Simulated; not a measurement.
Working through vertical and adiabatic energies of changing the electron count of GeH2O2, SMILES [OH][Ge][OH]

Program: the program's Python interface.

Run as a notebook:

In [1]:
```python
import itertools

import dft as az
from ase import Atoms
from ase.data import atomic_numbers, covalent_radii
import numpy as np
```

In [2]:
```python
atoms = Atoms(['O', 'Ge', 'O', 'H', 'H'], positions=[
    (-1.4465, 0.0657, -0.1634),
    (-0.2148, -0.9215, 0.5259),
    (1.227, 0.0641, 0.7854),
    (-1.0671, 0.3914, -1.0634),
    (1.5513, 0.3267, -0.1258),
])
geometry = az.Crystal.molecule_from_ase(atoms)
```

In [3]:
```python
calculation = geometry.calculation()
calculation = calculation.basis(gaussian='def2-SVP')
calculation = calculation.functional('pbe').scf(lower_state_search='off')
symbols = [site.symbol for site in geometry.cartesian_sites]
start = np.array([site.position_ang for site in geometry.cartesian_sites], dtype=float)
r = calculation.relax(force_tolerance=0.01).run().report
end = np.array(r['positions_ang'])
```

In [4]:
```python
minimum = az.Crystal.molecule()
for symbol, place in zip(symbols, end):
    minimum = minimum.atom(symbol, place.tolist())
ion = minimum.calculation()
ion = ion.basis(gaussian='def2-SVP')
ion = ion.functional('pbe')
ion = ion.scf(lower_state_search='off')
ion = ion.charge(1)
ion = ion.spin('collinear', total=1)
vertical = ion.run().report
settled = ion.relax(force_tolerance=0.01, max_steps=80).run().report
print(f'vertical ionisation energy   {vertical["free_energy_ev"] - r["free_energy_ev"]:.3f} eV')
print(f'adiabatic, no zero point     {settled["free_energy_ev"] - r["free_energy_ev"]:.3f} eV')
print(f'relaxation energy of the ion {vertical["free_energy_ev"] - settled["free_energy_ev"]:.3f} eV')
ionised = np.array(settled['positions_ang'])
# pairs closer than 1.2 times the sum of covalent radii, before or after
radius = [covalent_radii[atomic_numbers[s]] for s in symbols]
span = lambda where, i, j: np.linalg.norm(where[i] - where[j])
bonded = [(i, j) for i, j in itertools.combinations(range(len(symbols)), 2) if min(span(end, i, j), span(ionised, i, j)) < 1.2 * (radius[i] + radius[j])]
print('pair        before    after (A)')
for i, j in bonded:
    print(f'{symbols[i]}{i}-{symbols[j]}{j}'.ljust(10), f'{span(end, i, j):8.4f} {span(ionised, i, j):8.4f}')
```
```text
vertical ionisation energy   10.213 eV
adiabatic, no zero point     9.375 eV
relaxation energy of the ion 0.839 eV
pair        before    after (A)
O0-Ge1       1.8161   1.7463
O0-H3        0.9774   0.9898
Ge1-O2       1.8159   1.7619
O2-H4        0.9774   0.9873
```

These settings explore the input space; basis and method may be short of convergence. The energies are electronic: no zero-point or thermal terms, and the basis set is short of its limit. The product may relax into another structure. Each relaxation finds its nearest minimum, which needn't be the lowest. Finished in 39 s on 1 thread of Arm Neoverse V2, with other jobs on the host, peak memory 0.2 GiB.
